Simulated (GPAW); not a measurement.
The system is SiO.

```
Si O
1.0
     0.00000    2.43364    2.43364
     2.43364    0.00000    2.43364
     2.43364    2.43364    0.00000
Si O
1 1
Direct
  0.75000 0.75000 0.75000
  0.00000 0.00000 0.00000
```

The cell was built by a generator and needn't be a form met in nature.

* Program: GPAW 26.7.0
* Task: relaxation of cell and atoms
* Functional: BLYP
* Potentials or basis: PAW data sets generated in the run's folder for this functional
* Cutoff: 800 eV
* Basis: pw
* k mesh: 8 × 8 × 8
* Occupations: fermi-dirac, width 0.05 eV
* Spin: no spin polarisation

At the start: pressure 6.8 GPa; volume 14.41 Å³/atom.

Where does the relaxation end?

Over 4 steps the energy falls by 30.7 meV/atom and the volume is 15.95 Å³/atom (+10.7 %); space group F-43m (No. 216, to 0.05 Å).

The path:
```
step  energy change (eV)  largest force (eV/Å)  pressure (GPa)  volume (Å³)
   1              0.0000                0.0000            6.80        28.83
   2             -0.0152                0.0000            5.78        29.21
   3             -0.0610                0.0000            0.41        31.68
   4             -0.0615                0.0000            0.06        31.90
```

Final structure:
```yaml
crystal:
  lattice:
    - [0.00000, 2.51717, 2.51717]
    - [2.51717, 0.00000, 2.51717]
    - [2.51717, 2.51717, 0.00000]
  atoms:
    - { symbol: Si, position: [0.75000, 0.75000, 0.75000] }
    - { symbol: O, position: [0.00000, 0.00000, 0.00000] }
```

Caveat: the real-space grid changes only in steps as the cell moves.

The BLYP cell relaxation behind this (2 atoms in its input) took 41 s of wall time on one thread of Arm Neoverse V1. The host was shared with other jobs.
